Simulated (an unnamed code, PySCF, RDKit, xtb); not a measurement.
# Which structure has the formula C3H3FLiNa?, part 2 of 2

Given the formula C3H3FLiNa and nothing else, which arrangement of the atoms is the most stable in the gas at 200 K, and what are its properties?

xtb, the unnamed code and PySCF; isolated molecules.

## (11) c421a at MP2/def2-TZVPP

input.yaml

```yaml
crystal:
  periodic: [false, false, false]
  atoms:
    - {symbol: C, position_ang: [-0.667448, -0.770189, 1.077848]}
    - {symbol: C, position_ang: [-1.651581, 0.013275, 0.790408]}
    - {symbol: C, position_ang: [-2.584642, 0.905519, 0.345045]}
    - {symbol: F, position_ang: [0.830033, 0.688057, -1.546908]}
    - {symbol: Li, position_ang: [0.837927, -0.408361, -0.284267]}
    - {symbol: Na, position_ang: [-0.993466, 1.589092, -1.445203]}
    - {symbol: H, position_ang: [-0.694700, -1.483872, 1.919103]}
    - {symbol: H, position_ang: [-2.742382, 1.849929, 0.898987]}
    - {symbol: H, position_ang: [-3.453763, 0.540531, -0.233785]}
basis:
  gaussian:
    orbitals: def2-TZVPP
magnetization:
  spin_polarized: false
  initial_magnetization: 0
correlation:
  method: mp2
  frozen_orbitals: {F: 1, Na: 1, C: 1, H: 0, Li: 0}
```

On the command line:

```bash
$ dft run input.yaml --threads 2 --pin off --max-ram 4350MiB --events-out events.jsonl --progress --plain --runs-dir runs
```

Standard output, shortened:

```text
Warning: RAYON_NUM_THREADS=2 ignored (pool sized by the plan → 2); use --threads N
Functional definition: HF
  name "HF"
[...]
1445 factors; integrals over basis functions are off by at most 9.6e-4 eV
[...]
mean field -10455.38459525 eV, -384.2282969613 hartree, gradient 2.4e-6 eV, S^2 0.000000; 0 other end points of the search recorded, 0 dependent functions left out
5 core orbitals not correlated: weight in the atoms' cores, before any rotation towards them, 1.000 or more for the frozen orbitals, at most 0.000 for the correlated occupied ones
reference -10455.38459525 eV, -384.2282969613 hartree; 17, 17 occupied and 195, 195 virtual orbitals, 1445 factors
second order -26.11641658 eV of doubles, -0.00000000 eV of singles
Total energy: -10481.50101183 eV, -385.1880575682 hartree
```

Wall time 3.6 s (2 threads of Arm Neoverse V2, shared host).

## (12) c293a at CCSD(T)/def2-SVP

input.yaml

```yaml
crystal:
  periodic: [false, false, false]
  atoms:
    - {symbol: C, position_ang: [-1.210239, 0.788680, 0.307098]}
    - {symbol: C, position_ang: [-0.981802, 1.937579, 1.188033]}
    - {symbol: C, position_ang: [-1.377639, -0.258776, -0.356242]}
    - {symbol: F, position_ang: [-2.165515, -1.407014, -3.125717]}
    - {symbol: Li, position_ang: [-1.694463, -1.857750, -1.572139]}
    - {symbol: Na, position_ang: [-2.040894, 0.560557, -2.528532]}
    - {symbol: H, position_ang: [-1.909644, 2.522450, 1.368887]}
    - {symbol: H, position_ang: [-0.609576, 1.608317, 2.182081]}
    - {symbol: H, position_ang: [-0.225479, 2.641829, 0.778692]}
basis:
  gaussian:
    orbitals: def2-SVP
correlation:
  method: ccsd_t
  frozen_orbitals: {F: 1, Na: 1, C: 1, H: 0, Li: 0}
```

On the command line:

```bash
$ dft run input.yaml --threads 2 --pin off --max-ram 4350MiB --events-out events.jsonl --progress --plain --runs-dir runs
```

Standard output, shortened:

```text
Warning: RAYON_NUM_THREADS=2 ignored (pool sized by the plan → 2); use --threads N
[... 2 set-up lines as earlier in the session ...]
[...]
989 factors; integrals over basis functions are off by at most 9.7e-4 eV
[...]
mean field -10447.28942696 eV, -383.9308050138 hartree, gradient 2.9e-6 eV, S^2 0.000000; 0 other end points of the search recorded, 0 dependent functions left out
5 core orbitals not correlated: weight in the atoms' cores, before any rotation towards them, 1.000 or more for the frozen orbitals, at most 0.000 for the correlated occupied ones
reference -10447.28942696 eV, -383.9308050138 hartree; 17, 17 occupied and 73, 73 virtual orbitals, 989 factors
second order -16.53585315 eV of doubles, -0.00000000 eV of singles
cycle   1  -16.67233946 eV  change   -1.4e-1 eV  update   1.1e-1
[...]
cycle   9  -17.24531033 eV  change   -1.3e-5 eV  update   3.8e-5
perturbative correction -0.53838050 eV, -0.0197851186 hartree
Total energy: -10465.07311780 eV, -384.5843435979 hartree
```

Run time: 6.9 s. Hardware: 2 threads of Arm Neoverse V2, shared host.

## (13) Putting it together

Energies in kcal/mol from c293a; G adds the thermal terms to the CCSD(T)/def2-SVP + MP2/def2-TZVPP - MP2/def2-SVP energy.

```tsv
label	SMILES	spin	PBE-D3(BJ)/def2-SVP	HF/def2-SVP	MP2/def2-SVP	CCSD(T)/def2-SVP + MP2/def2-TZVPP - MP2/def2-SVP	G	share at equilibrium	T1
c293a	[CH3][C][C]1[Li][F][Na]1 ‡	singlet	0.0	0.0	0.0	0.0	0.0	100.0 %	0.012
c421a	[Li]1[CH][C][CH2][Na][F]1 ‡	singlet	-0.8	10.7	10.1	8.7	8.5	< 0.1 %	0.015
c778a	[Li]1[CH2][C][CH][Na][F]1 ‡	singlet	0.5	12.6	11.1	9.9	9.6	< 0.1 %	0.015
```

‡ marks the bonded skeleton alone, with all bonds drawn single: no Lewis structure was assigned that passes a check against the bond lengths.

Lowest found: c293a, `[CH3][C][C]1[Li][F][Na]1` ‡, a singlet of point group C1. Bond lengths: C1–C2 1.466 Å, C1–C3 1.251 Å, C3–Li5 2.034 Å, F4–Li5 1.685 Å, C3–Na6 2.415 Å, F4–Na6 2.060 Å, C2–H7 1.112 Å, C2–H8 1.111 Å, C2–H9 1.112 Å. Some angles: C2–C1–C3 174.8°, C1–C3–Li5 175.0°, C1–C3–Na6 103.3°, Li5–C3–Na6 71.7°, C3–Li5–F4 112.6°, Li5–F4–Na6 88.4°, C3–Na6–F4 87.3°, C1–C2–H7 112.3°, C1–C2–H8 111.0°, C1–C2–H9 112.4°.

```xyz
9

C    -1.2102    0.7887    0.3071
C    -0.9818    1.9376    1.1880
C    -1.3776   -0.2588   -0.3562
F    -2.1655   -1.4070   -3.1257
Li   -1.6945   -1.8578   -1.5721
Na   -2.0409    0.5606   -2.5285
H    -1.9096    2.5225    1.3689
H    -0.6096    1.6083    2.1821
H    -0.2255    2.6418    0.7787
```

‡ marks the bonded skeleton alone, with all bonds drawn single: no Lewis structure was assigned that passes a check against the bond lengths.

## (14) Density, orbitals and dipole (PBE0/def2-TZVPD)

input.yaml, as its differences from that of step 12:

```diff
@@ -13,6 +13,4 @@
 basis:
-  gaussian:
-    orbitals: def2-SVP
-correlation:
-  method: ccsd_t
-  frozen_orbitals: {F: 1, Na: 1, C: 1, H: 0, Li: 0}
+  gaussian: {orbitals: def2-TZVPD}
+hamiltonian: {xc: pbe0}
+output: {forces: true, orbitals: {seedname: orbitals}}
```

On the command line:

```bash
$ dft run input.yaml --threads 2 --pin off --max-ram 4350MiB --events-out events.jsonl --progress --plain --runs-dir runs
```

Standard output, shortened:

```text
Warning: RAYON_NUM_THREADS=2 ignored (pool sized by the plan → 2); use --threads N
Functional definition: PBE0
  name "PBE0"
[...]
1367 factors; their error is unknown
[...]
mean field -10491.93642151 eV, -385.5715518004 hartree, gradient 1.7e-5 eV, S^2 0.000000; 0 other end points of the search recorded, 0 dependent functions left out
[...]
reference -10491.93647307 eV, -385.5715536955 hartree; 22, 22 occupied and 208, 208 virtual orbitals, 1367 factors
[...]
Atom 4 at    -1.694463    -1.857750    -1.572139 Å, force     0.032044     0.017145     0.109879 eV/Å
Atom 5 at    -2.040894     0.560557    -2.528532 Å, force     0.029285     0.086682     0.108877 eV/Å
Atom 6 at    -1.909644     2.522450     1.368887 Å, force     0.430653    -0.322218    -0.118914 eV/Å
Atom 7 at    -0.609576     1.608317     2.182081 Å, force    -0.185128     0.122460    -0.501928 eV/Å
Atom 8 at    -0.225479     2.641829     0.778692 Å, force    -0.365024    -0.378229     0.160280 eV/Å
Dipole moment:    -0.077314     0.600663    -0.208352 e Å
```

It took 7.2 s on 2 threads of Arm Neoverse V2, shared host; peak memory 0.62 GiB.

## (15) Frequencies after a tight-binding relaxation (GFN2-xTB)

start.xyz

```xyz
9
c293a
C     -1.210239     0.788680     0.307098
C     -0.981802     1.937579     1.188033
C     -1.377639    -0.258776    -0.356242
F     -2.165515    -1.407014    -3.125717
Li    -1.694463    -1.857750    -1.572139
Na    -2.040894     0.560557    -2.528532
H     -1.909644     2.522450     1.368887
H     -0.609576     1.608317     2.182081
H     -0.225479     2.641829     0.778692
```

On the command line:

```bash
$ xtb start.xyz --gfn 2 --ohess tight
```

Standard output, shortened:

```text
[...]
         ::                     SUMMARY                     ::
         :::::::::::::::::::::::::::::::::::::::::::::::::::::
         :: total energy             -13.199246236939 Eh    ::
         :: gradient norm              0.000200019916 Eh/a0 ::
         :: HOMO-LUMO gap              2.991602252600 eV    ::
         ::.................................................::
         :: SCC energy               -13.394241180405 Eh    ::
         :: -> isotropic ES            0.117463048959 Eh    ::
         :: -> anisotropic ES          0.009538058128 Eh    ::
         :: -> anisotropic XC          0.004817143857 Eh    ::
         :: -> dispersion             -0.003767819021 Eh    ::
         :: repulsion energy           0.194994943466 Eh    ::
         :: add. restraining           0.000000000000 Eh    ::
         :: total charge               0.000000000000 e     ::
         :::::::::::::::::::::::::::::::::::::::::::::::::::::
[...]
          | TOTAL ENERGY              -13.199246236926 Eh   |
          | TOTAL ENTHALPY            -13.141206449430 Eh   |
          | TOTAL FREE ENERGY         -13.185025857964 Eh   |
          | GRADIENT NORM               0.000199883823 Eh/α |
[...]
```

## (16) Electronic excitations (TD-PBE0/def2-SVPD)

An in-house driver calls PySCF's response routines at TD-PBE0/def2-SVPD; it has no typed input.

Standard output:

```text
coarse grid: 8904 points
cycle   1  E = -385.0739966078  dE =  9.977e-02  |g| = 8.376e-01  |ddm| = 4.872e+00
cycle   2  E = -384.6991230643  dE =  3.749e-01  |g| = 1.601e+00  |ddm| = 2.475e+00
cycle   3  E = -385.2292047251  dE = -5.301e-01  |g| = 1.501e-01  |ddm| = 1.380e+00
cycle   4  E = -385.2346629151  dE = -5.458e-03  |g| = 6.510e-02  |ddm| = 3.823e-01
cycle   5  E = -385.2354731644  dE = -8.102e-04  |g| = 3.925e-02  |ddm| = 1.748e-01
cycle   6  E = -385.2358457927  dE = -3.726e-04  |g| = 3.091e-03  |ddm| = 4.488e-02
cycle   7  E = -385.2358480800  dE = -2.287e-06  |g| = 1.224e-03  |ddm| = 7.941e-03
final grid: 83512 points
cycle   8  E = -385.2746904085  dE = -2.180e-04  |g| = 5.901e-03  |ddm| = 1.907e-01
cycle   9  E = -385.2746904388  dE = -3.026e-08  |g| = 5.784e-03  |ddm| = 2.479e-02
cycle  10  E = -385.2746992004  dE = -8.762e-06  |g| = 1.764e-03  |ddm| = 8.725e-03
cycle  11  E = -385.2746997782  dE = -5.778e-07  |g| = 8.583e-04  |ddm| = 3.281e-03
cycle  12  E = -385.2746999693  dE = -1.911e-07  |g| = 1.606e-04  |ddm| = 1.747e-03
cycle  13  E = -385.2746999732  dE = -3.884e-09  |g| = 7.257e-05  |ddm| = 1.892e-04
cycle  14  E = -385.2746999742  dE = -9.998e-10  |g| = 5.739e-06  |ddm| = 6.414e-05
converged SCF energy = -385.2746999742

Static polarisability (au): isotropic 56.129, principal 44.893 49.751 73.744

Singlet excitations
state   eV       nm        f      main configurations
  1   4.5951    269.8   0.00979   H->L 0.98
  2   4.8602    255.1   0.05211   H-1->L 0.98
  3   5.4820    226.2   0.00828   H->L+1 0.74, H->L+3 0.08
  4   5.7065    217.3   0.00730   H->L+2 0.42, H-1->L+1 0.41
  5   5.8208    213.0   0.00008   H-1->L+2 0.70, H-1->L+5 0.11
  6   5.8489    212.0   0.02352   H-2->L 0.98
  7   5.9058    209.9   0.00060   H->L+3 0.76, H->L+1 0.11
  8   5.9790    207.4   0.05416   H-1->L+1 0.51, H->L+2 0.46

Triplet excitations (Tamm-Dancoff, eV): 4.5403 4.6598 4.7869
```

The roots found:

```tsv
excited state	energy (eV)	strength
1	4.595	0.0098
2	4.860	0.0521
3	5.482	0.0083
4	5.707	0.0073
5	5.821	0.0001
6	5.849	0.0235
7	5.906	0.0006
8	5.979	0.0542
```

## (17) NMR shieldings (GIAO PBE0/pcSseg-1)

An in-house driver calls PySCF's response routines at GIAO PBE0/pcSseg-1; it has no typed input.

Standard output:

```text
coarse grid: 8904 points
cycle   1  E = -385.2570936582  dE =  1.371e-01  |g| = 8.868e-01  |ddm| = 2.594e+00
cycle   2  E = -384.9045703973  dE =  3.525e-01  |g| = 1.624e+00  |ddm| = 1.884e+00
cycle   3  E = -385.4140655754  dE = -5.095e-01  |g| = 1.681e-01  |ddm| = 1.288e+00
cycle   4  E = -385.4203154293  dE = -6.250e-03  |g| = 7.666e-02  |ddm| = 2.011e-01
cycle   5  E = -385.4213191727  dE = -1.004e-03  |g| = 4.772e-02  |ddm| = 8.599e-02
cycle   6  E = -385.4218550343  dE = -5.359e-04  |g| = 3.648e-03  |ddm| = 3.586e-02
cycle   7  E = -385.4218578525  dE = -2.818e-06  |g| = 1.254e-03  |ddm| = 3.686e-03
final grid: 83512 points
cycle   8  E = -385.4556257797  dE = -2.307e-04  |g| = 6.892e-03  |ddm| = 5.486e-02
cycle   9  E = -385.4556252958  dE =  4.839e-07  |g| = 6.908e-03  |ddm| = 1.137e-02
cycle  10  E = -385.4556353453  dE = -1.005e-05  |g| = 1.821e-03  |ddm| = 6.396e-03
cycle  11  E = -385.4556358719  dE = -5.266e-07  |g| = 8.764e-04  |ddm| = 1.769e-03
cycle  12  E = -385.4556360597  dE = -1.878e-07  |g| = 2.401e-04  |ddm| = 7.724e-04
cycle  13  E = -385.4556360703  dE = -1.056e-08  |g| = 5.796e-05  |ddm| = 1.913e-04
cycle  14  E = -385.4556360710  dE = -6.705e-10  |g| = 8.935e-06  |ddm| = 5.029e-05
converged SCF energy = -385.4556360710

GIAO shielding tensors (ppm)
atom      isotropic    diamagn.    paramagn.     s11        s22        s33       span
  0 C       73.099     271.675    -198.576    -41.514    -33.590    294.402    335.916
  1 C      176.387     246.149     -69.762    167.058    168.832    193.271     26.213
  2 C       61.501     249.266    -187.765    -42.339    -36.426    263.268    305.608
  3 F      420.342     473.169     -52.828    290.971    423.868    546.186    255.215
  4 Li      90.140      99.109      -8.968     80.422     88.686    101.313     20.891
  5 Na     558.917     627.999     -69.082    528.564    564.526    583.659     55.095
  6 H       29.397      24.871       4.526     24.612     27.872     35.707     11.094
  7 H       29.015      27.995       1.020     24.181     27.317     35.547     11.366
  8 H       29.438      28.430       1.009     24.629     27.956     35.729     11.100
```

Isotropic shieldings (absolute, not shifts):

```tsv
atoms	shielding (ppm)
C1	73.1
C2	176.4
C3	61.5
F4	420.3
Li5	90.1
Na6	558.9
H7	29.40
H8	29.02
H9	29.44
```

## (18) The cation at the same geometry (PBE0/def2-TZVPD)

input.yaml

```yaml
crystal:
  periodic: [false, false, false]
  atoms:
    - symbol: C
      position_ang: [-1.210239, 0.788680, 0.307098]
    - symbol: C
      position_ang: [-0.981802, 1.937579, 1.188033]
    - symbol: C
      position_ang: [-1.377639, -0.258776, -0.356242]
    - symbol: F
      position_ang: [-2.165515, -1.407014, -3.125717]
    - symbol: Li
      position_ang: [-1.694463, -1.857750, -1.572139]
    - symbol: Na
      position_ang: [-2.040894, 0.560557, -2.528532]
    - symbol: H
      position_ang: [-1.909644, 2.522450, 1.368887]
    - symbol: H
      position_ang: [-0.609576, 1.608317, 2.182081]
    - symbol: H
      position_ang: [-0.225479, 2.641829, 0.778692]
basis:
  gaussian: {orbitals: def2-TZVPD}
magnetization: {spin_polarized: true, initial_magnetization: 1}
total_charge: 1
hamiltonian: {xc: pbe0}
```

On the command line:

```bash
$ dft run input.yaml --threads 2 --pin off --max-ram 4350MiB --events-out events.jsonl --progress --plain --runs-dir runs
```

Standard output, shortened:

```text
Warning: RAYON_NUM_THREADS=2 ignored (pool sized by the plan → 2); use --threads N
[... 2 set-up lines as earlier in the session ...]
[...]
1367 factors; their error is unknown
[...]
mean field -10483.37094260 eV, -385.2567762566 hartree, gradient 6.3e-6 eV, S^2 0.752757; 7 other end points of the search recorded, 0 dependent functions left out
reference -10483.37098120 eV, -385.2567776749 hartree; 22, 21 occupied and 208, 209 virtual orbitals, 1367 factors
Total energy: -10483.37098120 eV, -385.2567776749 hartree
```

It took 35 s on 2 threads of Arm Neoverse V2, shared host; peak memory 1 GiB.

Difference from the parent: 8.57 eV.

## (19) The anion at the same geometry (PBE0/def2-TZVPD)

input.yaml

```yaml
basis:
  gaussian: {orbitals: def2-TZVPD}
crystal:
  periodic: [false, false, false]
  atoms:
    - {symbol: C, position_ang: [-1.210239, 0.788680, 0.307098]}
    - {symbol: C, position_ang: [-0.981802, 1.937579, 1.188033]}
    - {symbol: C, position_ang: [-1.377639, -0.258776, -0.356242]}
    - {symbol: F, position_ang: [-2.165515, -1.407014, -3.125717]}
    - {symbol: Li, position_ang: [-1.694463, -1.857750, -1.572139]}
    - {symbol: Na, position_ang: [-2.040894, 0.560557, -2.528532]}
    - {symbol: H, position_ang: [-1.909644, 2.522450, 1.368887]}
    - {symbol: H, position_ang: [-0.609576, 1.608317, 2.182081]}
    - {symbol: H, position_ang: [-0.225479, 2.641829, 0.778692]}
total_charge: -1
magnetization: {spin_polarized: true, initial_magnetization: 1}
hamiltonian: {xc: pbe0}
scf: {lower_state_search: "off"}
```

On the command line:

```bash
$ dft run input.yaml --threads 2 --pin off --max-ram 4350MiB --events-out events.jsonl --progress --plain --runs-dir runs
```

Standard output, shortened:

```text
Warning: RAYON_NUM_THREADS=2 ignored (pool sized by the plan → 2); use --threads N
[... 2 set-up lines as earlier in the session ...]
[...]
1367 factors; their error is unknown
[...]
mean field -10492.04865325 eV, -385.5756762409 hartree, gradient 4.1e-6 eV, S^2 0.750045; 0 other end points of the search recorded, 0 dependent functions left out
reference -10492.04873637 eV, -385.5756792957 hartree; 23, 22 occupied and 207, 208 virtual orbitals, 1367 factors
Total energy: -10492.04873637 eV, -385.5756792957 hartree
Checks for a lower state left out: stability, starts, cluster_reference, orbital_swaps, neighbouring_geometries, increment
```

Wall time 7.8 s (2 threads of Arm Neoverse V2, shared host); peak memory 0.68 GiB.

Parent less the species with the added electron: 0.11 eV.

## (20) The triplet at the same geometry (PBE0/def2-TZVPD)

input.yaml

```yaml
crystal:
  periodic: [false, false, false]
  atoms:
    - symbol: C
      position_ang: [-1.210239, 0.788680, 0.307098]
    - symbol: C
      position_ang: [-0.981802, 1.937579, 1.188033]
    - symbol: C
      position_ang: [-1.377639, -0.258776, -0.356242]
    - symbol: F
      position_ang: [-2.165515, -1.407014, -3.125717]
    - symbol: Li
      position_ang: [-1.694463, -1.857750, -1.572139]
    - symbol: Na
      position_ang: [-2.040894, 0.560557, -2.528532]
    - symbol: H
      position_ang: [-1.909644, 2.522450, 1.368887]
    - symbol: H
      position_ang: [-0.609576, 1.608317, 2.182081]
    - symbol: H
      position_ang: [-0.225479, 2.641829, 0.778692]
basis:
  gaussian:
    orbitals: def2-TZVPD
hamiltonian:
  xc: {name: PBE0}
magnetization:
  spin_polarized: true
  initial_magnetization: 2
```

On the command line:

```bash
$ dft run input.yaml --threads 2 --pin off --max-ram 4350MiB --events-out events.jsonl --progress --plain --runs-dir runs
```

Standard output, shortened:

```text
Warning: RAYON_NUM_THREADS=2 ignored (pool sized by the plan → 2); use --threads N
[... 2 set-up lines as earlier in the session ...]
[...]
1367 factors; their error is unknown
[...]
mean field -10487.18095861 eV, -385.3967917624 hartree, gradient 1.9e-6 eV, S^2 2.005502; 16 other end points of the search recorded, 0 dependent functions left out
reference -10487.18103394 eV, -385.3967945306 hartree; 23, 21 occupied and 207, 209 virtual orbitals, 1367 factors
Total energy: -10487.18103394 eV, -385.3967945306 hartree
```

Run time: 2.5 min. Hardware: 2 threads of Arm Neoverse V2, shared host; peak memory 1.1 GiB.

It lies 4.76 eV above the singlet.

## (21) Results

The summary covers parts 1 to 2.

| quantity | value |
| --- | --- |
| lowest structure found | [CH3][C][C]1[Li][F][Na]1 ‡, singlet, C1 |
| next finalist | [Li]1[CH][C][CH2][Na][F]1 ‡, singlet, 8.6 kcal/mol higher in G |
| share at equilibrium, among the finalists | 100.0 % |
| funnel | 91 starts, 66 minima at GFN2-xTB, 16 screening runs, 2 rescued, 6 relaxed, 3 ranked |
| harmonic wavenumbers, lowest and highest (PBE-D3(BJ)/def2-SVP) | 33 and 3024 cm⁻¹ |
| rotational constants, same geometry | 0.2963, 0.04952, 0.04278 cm⁻¹ |
| dipole moment (PBE0/def2-TZVPD) | 3.08 D |
| HOMO energy (PBE0/def2-TZVPD) | -6.34 eV |
| LUMO energy (PBE0/def2-TZVPD) | -0.78 eV |
| HOMO–LUMO gap (PBE0/def2-TZVPD) | 5.56 eV |
| lowest excitation (TD-PBE0/def2-SVPD) | 4.60 eV (f = 0.010) |
| strongest of the states computed, same level | 5.98 eV (f = 0.054) |
| lowest triplet excitation, same level, Tamm-Dancoff | 4.54 eV |
| vertical ionisation energy | 8.57 eV |
| vertical electron affinity | 0.11 eV |
| vertical triplet less singlet | +4.76 eV |

**Reading.** The search ends on `[CH3][C][C]1[Li][F][Na]1` ‡. The margin of 8.6 kcal/mol over the next finalist is beyond the usual error of the last level; it says nothing of structures that weren't ranked. HF/def2-SVP and MP2/def2-SVP already put its bonding pattern lowest among the structures in one piece; PBE-D3(BJ)/def2-SVP favours the singlet [Li]1[CH][C][CH2][Na][F]1 ‡. Lowest found is not proven lowest: the search is finite, and each finalist counts with one conformer. Patterns outside the rules of the enumeration were met only by chance. Bonds to the alkali or alkaline-earth atom are largely ionic, and its place along soft bends is ill-defined.

‡ marks the bonded skeleton alone, with all bonds drawn single: no Lewis structure was assigned that passes a check against the bond lengths.
